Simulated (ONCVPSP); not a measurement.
**Zn: generating and testing an ONCV potential**

Do these settings give a usable potential? It is generated, then checked for transferability, scattering, ghosts and hardness.

The numbers are computed with ONCVPSP 4.0.1.1 (patched build) (PBE, scalar-relativistic, spin-unpolarised reference atom).

### 1 Settings

Typed settings, in words:

- element: zinc (Zn, Z = 30)
- type: optimised norm-conserving Vanderbilt (ONCV)
- frozen core: [Ne]
- valence charge: 20
- reference configuration: 3s2 3p6 3d10 4s2
- partial waves: 3s+4s: rc 0.90 bohr, ncon 4, nbas 9, qcut 16.8 1/bohr, 3 projectors, debl 3.9 Ha; 3p: rc 0.90 bohr, ncon 4, nbas 7, qcut 14.9 1/bohr, 2 projectors, debl 3.5 Ha; 3d: rc 0.90 bohr, ncon 3, nbas 7, qcut 16.6 1/bohr, 2 projectors, debl 2.6 Ha
- local potential: polynomial inside 0.75 bohr (lpopt 1, dvloc0 2 Ha)
- core correction: not asked for

The outer shells as boxes (Hund's rule for the drawing; the calculation is spin-unpolarised):

```
[Ne] core
3s [↑↓]
3p [↑↓][↑↓][↑↓]
3d [↑↓][↑↓][↑↓][↑↓][↑↓]
4s [↑↓]
```

### 2 The generation run

The input, Zn.dat:

```
# ATOM AND REFERENCE CONFIGURATION
# atsym  z   nc   nv     iexc    psfile
  Zn 30.00    3    4        4      upf
#
#   n    l    f
    1    0    2.00
    2    0    2.00
    2    1    6.00
    3    0    2.00
    3    1    6.00
    3    2   10.00
    4    0    2.00
#
# PSEUDOPOTENTIAL AND OPTIMIZATION
# lmax
    2
#
#   l,   rc,      ep,       ncon, nbas, qcut
    0    0.90    0.00    4    9   16.80
    1    0.90    0.00    4    7   14.90
    2    0.90    0.00    3    7   16.60
#
# LOCAL POTENTIAL
# lloc, lpopt,  rc(5),   dvloc0
    4    1    0.75    2.00
#
# VANDERBILT-KLEINMAN-BYLANDER PROJECTORs
# l, nproj, debl
    0    3    3.90
    1    2    3.50
    2    2    2.60
#
# MODEL CORE CHARGE
# icmod, fcfact, rcfact
    0    0.00    0.00
#
# LOG DERIVATIVE ANALYSIS
# epsh1, epsh2, depsh
   -6.00    5.00    0.04
#
# OUTPUT GRID
# rlmax, drl
    6.00    0.01
#
# TEST CONFIGURATIONS
# ncnf
    4
# nvcnf
#   n    l    f
    4
    3    0    2.00
    3    1    6.00
    3    2   10.00
    4    0    1.00
#
    4
    3    0    2.00
    3    1    6.00
    3    2   10.00
    4    0    0.00
#
    4
    3    0    2.00
    3    1    6.00
    3    2    9.00
    4    0    0.00
#
    5
    3    0    2.00
    3    1    6.00
    3    2   10.00
    4    0    0.00
    4    1    1.00
#
```

Started as:

```
$ oncvpsp.x < Zn.dat > Zn.out
```

What the program wrote to Zn.out (without the consistency checks and plot data):

```text
ONCVPSP  (Optimized Norm-Conservinng Vanderbilt PSeudopotential)
scalar-relativistic version 4.0.1.1, modified

#   n    l    f        energy (Ha)
    1    0    2.00    -3.5006446E+02
    2    0    2.00    -4.2567923E+01
    2    1    6.00    -3.6897366E+01
    3    0    2.00    -4.7492011E+00
    3    1    6.00    -3.0649849E+00
    3    2   10.00    -3.7265387E-01
    4    0    2.00    -2.1971926E-01

Reference configufation results
  iterations    29
  all-electron total energy (Ha)   -1.79601874D+03

Begin loop to  construct optimized pseudo wave functions
and semi-local pseudopoentials for all angular momenta

   Wellstate for l =  0  n =  6
     eigenvalue =   3.6803
     asymptotic potential =   4.1803
     half-point radius =  2.9190

Calculating optimized projector #   1

 for l=   0

    Fraction of norm inside rc  0.821820
    Optimizing pswf for qcut=  16.80 a_B^-1,  ecut= 141.20 Ha
    Residual kinetic energy error=  1.82D-08 Ha

    Energy error per electron        Cutoff
         Ha          eV             Ha
         0.01000     0.27211       68.43
         0.00100     0.02721       86.53
         0.00010     0.00272      101.43
         0.00001     0.00027      114.47

Calculating optimized projector #   2

 for l=   0

    Fraction of norm inside rc  0.025310
    Optimizing pswf for qcut=  16.80 a_B^-1,  ecut= 141.20 Ha
    Residual kinetic energy error=  2.40D-09 Ha

    Energy error per electron        Cutoff
         Ha          eV             Ha
         0.01000     0.27211       45.72
         0.00100     0.02721       68.98
         0.00010     0.00272       87.91
         0.00001     0.00027      103.73

Calculating optimized projector #   3

 for l=   0

    Fraction of norm inside rc  0.023463
    Optimizing pswf for qcut=  16.80 a_B^-1,  ecut= 141.20 Ha
    Residual kinetic energy error=  8.02D-09 Ha

    Energy error per electron        Cutoff
         Ha          eV             Ha
         0.01000     0.27211       51.87
         0.00100     0.02721       74.01
         0.00010     0.00272       93.04
         0.00001     0.00027      108.49

   Wellstate for l =  1  n =  4
     eigenvalue =   0.4350
     asymptotic potential =   0.9350
     half-point radius =  2.5147

Calculating optimized projector #   1

 for l=   1

    Fraction of norm inside rc  0.774389
    Optimizing pswf for qcut=  14.90 a_B^-1,  ecut= 111.02 Ha
    Residual kinetic energy error=  5.78D-07 Ha

    Energy error per electron        Cutoff
         Ha          eV             Ha
         0.01000     0.27211       38.20
         0.00100     0.02721       47.04
         0.00010     0.00272       75.03
         0.00001     0.00027       94.23

Calculating optimized projector #   2

 for l=   1

    Fraction of norm inside rc  0.045713
    Optimizing pswf for qcut=  14.90 a_B^-1,  ecut= 111.02 Ha
    Residual kinetic energy error=  3.07D-07 Ha

    Energy error per electron        Cutoff
         Ha          eV             Ha
         0.01000     0.27211       29.81
         0.00100     0.02721       40.69
         0.00010     0.00272       50.48
         0.00001     0.00027       87.83

   Wellstate for l =  2  n =  5
     eigenvalue =   2.2273
     asymptotic potential =   2.7273
     half-point radius =  3.3069

Calculating optimized projector #   1

 for l=   2

    Fraction of norm inside rc  0.603825
    Optimizing pswf for qcut=  16.62 a_B^-1,  ecut= 138.09 Ha
    Residual kinetic energy error=  5.24D-06 Ha

    Energy error per electron        Cutoff
         Ha          eV             Ha
         0.01000     0.27211       92.31
         0.00100     0.02721      109.12
         0.00010     0.00272      122.26
         0.00001     0.00027      133.52

Calculating optimized projector #   2

 for l=   2

    Fraction of norm inside rc  0.049839
    Optimizing pswf for qcut=  16.62 a_B^-1,  ecut= 138.09 Ha
    Residual kinetic energy error=  2.13D-06 Ha

    Energy error per electron        Cutoff
         Ha          eV             Ha
         0.01000     0.27211       80.13
         0.00100     0.02721      101.15
         0.00010     0.00272      117.76
         0.00001     0.00027      129.80

Construct Vanderbilt / Kleinmman-Bylander projectors

B matrix Hermiticity error, ll=   0
   1   2    5.8786E-04
   1   3    1.1490E-03
   2   3   -1.3427E-04

  Orthonormal projector coefficients  3.5446E+01  1.9756E+00  1.3899E-01

B matrix Hermiticity error, ll=   1
   1   2    5.4564E-04

  Orthonormal projector coefficients  3.7321E+00 -1.2758E-01

B matrix Hermiticity error, ll=   2
   1   2   -3.1663E-04

  Orthonormal projector coefficients -1.9742E+01 -4.6550E+00

Pseudoatom total energy -225.403068

Diagnostic tests using Vanderbilt-Kleinman-Bylander pseudopotentials
  1 or more projectors used as specified by nproj input data

   l    rcore       rmatch      e in        delta e   norm test  slope test

   0   0.9023388   0.9297357  -4.7492011   0.0000267   1.0002510   1.0002835
   0   0.9023388   0.9297357  -0.2197193   0.0000172   1.0002111   1.0001196
   0   0.9023388   0.9297357   3.6802807   0.0004784   1.0007252   1.0007252

   1   0.9023388   0.9297357  -3.0649849  -0.0000496   1.0002483   1.0002900
   1   0.9023388   0.9297357   0.4350152  -0.0000454   1.0005039   1.0005039

   2   0.9023388   0.9297357  -0.3726539  -0.0000425   1.0001549   1.0001135
   2   0.9023388   0.9297357   2.2273461  -0.0000207   1.0004408   1.0004408

 Testing for bound ghosts
   n   l    E NL Schr. Eq   E Basis Diag.   E Cutoff

   1   0       -4.749174       -4.749050    550.13
   2   0       -0.219702        0.361822    550.13

   2   1       -3.065034       -3.064354    273.44

   3   2       -0.372696       -0.347512    316.62

 Testing for highly-localized positive-energy ghosts
       l    <radius>/rc     E Basis Diag.   E Cutoff

Test configuration 0

   n   l     f        eae           eps        diff
   1   0  2.0000 -350.06445616
   2   0  2.0000  -42.56792348
   2   1  6.0000  -36.89736575
   3   0  2.0000   -4.74920109   -4.74917443    2.67D-05
   3   1  6.0000   -3.06498485   -3.06503441   -4.96D-05
   3   2 10.0000   -0.37265387   -0.37269641   -4.25D-05
   4   0  2.0000   -0.21971926   -0.21970205    1.72D-05

    Total energies and differences
      AE_ref= -1.79601874D+03  AE_tst= -1.79601874D+03  dif=  0.00D+00
      PS_ref= -2.25403068D+02  PS_tst= -2.25403068D+02  dif=  1.31D-12
      PSP excitation error= -1.31D-12

Test configuration 1

   n   l     f        eae           eps        diff
   1   0  2.0000 -350.42135238
   2   0  2.0000  -42.91734076
   2   1  6.0000  -37.24740084
   3   0  2.0000   -5.10449800   -5.10428152    2.16D-04
   3   1  6.0000   -3.42081080   -3.42061503    1.96D-04
   3   2 10.0000   -0.72618666   -0.72629898   -1.12D-04
   4   0  1.0000   -0.51441851   -0.51436024    5.83D-05

    Total energies and differences
      AE_ref= -1.79601874D+03  AE_tst= -1.79565534D+03  dif=  3.63D-01
      PS_ref= -2.25403068D+02  PS_tst= -2.25039664D+02  dif=  3.63D-01
      PSP excitation error= -3.43D-06

Test configuration 2

   n   l     f        eae           eps        diff
   1   0  2.0000 -350.83756540
   2   0  2.0000  -43.32207430
   2   1  6.0000  -37.65307431
   3   0  2.0000   -5.51656336   -5.51608874    4.75D-04
   3   1  6.0000   -3.83325218   -3.83271524    5.37D-04
   3   2 10.0000   -1.13393886   -1.13416180   -2.23D-04

    Total energies and differences
      AE_ref= -1.79601874D+03  AE_tst= -1.79497759D+03  dif=  1.04D+00
      PS_ref= -2.25403068D+02  PS_tst= -2.24361936D+02  dif=  1.04D+00
      PSP excitation error=  2.16D-05

Test configuration 3

   n   l     f        eae           eps        diff
   1   0  2.0000 -351.62881192
   2   0  2.0000  -44.13272502
   2   1  6.0000  -38.46184034
   3   0  2.0000   -6.28704514   -6.28741143   -3.66D-04
   3   1  6.0000   -4.59603184   -4.59649736   -4.66D-04
   3   2  9.0000   -1.86385530   -1.86379798    5.73D-05

    Total energies and differences
      AE_ref= -1.79601874D+03  AE_tst= -1.79348800D+03  dif=  2.53D+00
      PS_ref= -2.25403068D+02  PS_tst= -2.22872073D+02  dif=  2.53D+00
      PSP excitation error= -2.54D-04

Test configuration 4

   n   l     f        eae           eps        diff
   1   0  2.0000 -350.48922911
   2   0  2.0000  -42.98114399
   2   1  6.0000  -37.31139262
   3   0  2.0000   -5.17234437   -5.17205240    2.92D-04
   3   1  6.0000   -3.48873551   -3.48843425    3.01D-04
   3   2 10.0000   -0.79188473   -0.79205095   -1.66D-04
   4   1  1.0000   -0.31912637   -0.31909047    3.59D-05

    Total energies and differences
      AE_ref= -1.79601874D+03  AE_tst= -1.79542293D+03  dif=  5.96D-01
      PS_ref= -2.25403068D+02  PS_tst= -2.24807264D+02  dif=  5.96D-01
      PSP excitation error=  9.80D-06
```

It took 3.8 s on 1 thread of Intel Xeon 6975P-C, shared host.

Partial waves on a coarse radial grid (AE all-electron, PS pseudo):

```
r (bohr)    3p AE   3p PS   3d AE   3d PS
   0.045  -0.3131  0.0204  0.0187  0.0036
   0.090  -0.6194  0.0791  0.0974  0.0271
   0.135  -0.6574  0.1726  0.2258  0.0856
   0.180  -0.4767  0.2942  0.3768  0.1856
   0.225  -0.1800  0.4355  0.5278  0.3229
   0.270   0.1512  0.5870  0.6648  0.4855
   0.315   0.4645  0.7390  0.7807  0.6554
   0.360   0.7323  0.8823  0.8731  0.8138
   0.405   0.9437  1.0086  0.9425  0.9448
   0.450   1.0981  1.1123  0.9908  1.0392
   0.495   1.1998  1.1890  1.0203  1.0942
   0.540   1.2563  1.2374  1.0340  1.1134
   0.585   1.2765  1.2586  1.0351  1.1056
   0.630   1.2679  1.2548  1.0261  1.0797
   0.675   1.2378  1.2298  1.0095  1.0444
   0.720   1.1922  1.1882  0.9873  1.0064
   0.765   1.1358  1.1342  0.9608  0.9692
   0.810   1.0728  1.0723  0.9316  0.9341
   0.855   1.0062  1.0059  0.9006  0.9008
   0.900   0.9381  0.9378  0.8685  0.8684
   0.945   0.8703  0.8701  0.8360  0.8359
   0.990   0.8041  0.8040  0.8035  0.8033
   1.035   0.7404  0.7402  0.7712  0.7711
   1.080   0.6797  0.6795  0.7396  0.7395
   1.125   0.6223  0.6222  0.7088  0.7086
   1.170   0.5686  0.5684  0.6788  0.6787
```

### 3 The configuration tests of the same run

Excitation and ionisation energies from 3s2 3p6 3d10 4s2, with the error of the potential.

```tsv
valence configuration	charge	ΔE all-electron (eV)	error AE − PS (meV)
3s2 3p6 3d10 4s1	+1	9.889	-0.1
3s2 3p6 3d10 4s0	+2	28.331	+0.6
3s2 3p6 3d9 4s0	+3	68.865	-6.9
3s2 3p6 3d10 4s0 4p1	+1	16.213	+0.3
```

### 4 Scattering by logarithmic derivatives

Taken from the files of the generation run. The phase is arctan(r·R′/R) of the radial function R, unwrapped, with energies in Ha. A pole is an energy at which the radial function vanishes at the test radius. The pseudo phase is shifted by a multiple of π to meet the all-electron one at the reference energy. Levels narrower than the energy grid can be missing from the poles. The last column is the largest difference on the grid between −0.5 and +0.5 Ha.

| channel | radius (bohr) | reference (Ha) | poles AE | poles PS | window around the reference with phases within 0.05 rad (Ha) | largest difference near zero (rad) |
| --- | --- | --- | --- | --- | --- | --- |
| s | 0.91 | -0.22 | -1.68 | -1.68 | the whole range | 0.000 |
| p | 0.91 | -3.06 | 0.09 | 0.09 | the whole range | 0.000 |
| d | 0.91 | -0.37 | 2.42 | 2.42 | the whole range | 0.000 |

Phases (rad) along the scan:

```
E (Ha)   s AE   s PS    p AE    p PS
 -5.96  2.288  2.288   0.303   0.303
 -5.40  2.074  2.074  -0.042  -0.042
 -4.84  1.927  1.927  -0.427  -0.427
 -4.28  1.822  1.822  -0.760  -0.760
 -3.72  1.744  1.744  -1.001  -1.001
 -3.16  1.684  1.684  -1.168  -1.168
 -2.60  1.635  1.635  -1.286  -1.286
 -2.04  1.594  1.594  -1.373  -1.373
 -1.48  1.559  1.559  -1.440  -1.440
 -0.92  1.527  1.527  -1.494  -1.494
 -0.36  1.498  1.498  -1.539  -1.539
  0.20  1.470  1.470  -1.578  -1.578
  0.76  1.443  1.443  -1.613  -1.613
  1.32  1.417  1.417  -1.645  -1.645
  1.88  1.389  1.389  -1.676  -1.676
  2.44  1.361  1.361  -1.706  -1.706
  3.00  1.331  1.331  -1.737  -1.737
  3.56  1.297  1.297  -1.768  -1.768
  4.12  1.260  1.260  -1.802  -1.802
  4.68  1.217  1.217  -1.839  -1.839
```

### 5 Convergence and ghost test

Read off the output, the cutoffs (Ha) at which the residual kinetic energy of the hardest occupied pseudo-wave falls to 1 and 0.1 mHa per electron: 109 Ha and 122 Ha.

The program's own ghost test: no bound ghost flagged; no localised positive-energy state flagged.

Cutoff (Ha) at which the first wave of each channel reaches a given error (Ha per electron):

```
  error      s     p      d
1.0e-02   68.4  38.2   92.3
3.2e-03   77.8  42.9  100.9
1.0e-03   86.5  47.0  109.1
3.2e-04   94.4  52.5  116.1
1.0e-04  101.4  75.0  122.3
3.2e-05  108.4  86.4  127.8
1.0e-05  114.5  94.2  133.5
```

### 6 Summary of results

| quantity | value |
| --- | --- |
| cutoffs for 1 and 0.1 mHa per electron, occupied waves | 109 Ha and 122 Ha |
| bound ghosts | none found |
| GHOST(+) flags | none at low energy |
| largest test error (AE − PS) | -6.9 meV, for 3s2 3p6 3d9 4s0 |
| largest phase difference near zero energy, channels read | 0.000 rad |

**Reading.** The worst unpolarised test, 3s2 3p6 3d9 4s0, is off by 6.9 meV on 68.9 eV; by total energies transferability rates as good. It counts as very hard, with 109 Ha needed at the looser tolerance. At the looser tolerance the 3d wave is the slowest; 3s needs 87 Ha. The program's ghost test flags no bound state. Near zero energy the phases of the channels with partial waves agree within 0.001 rad.
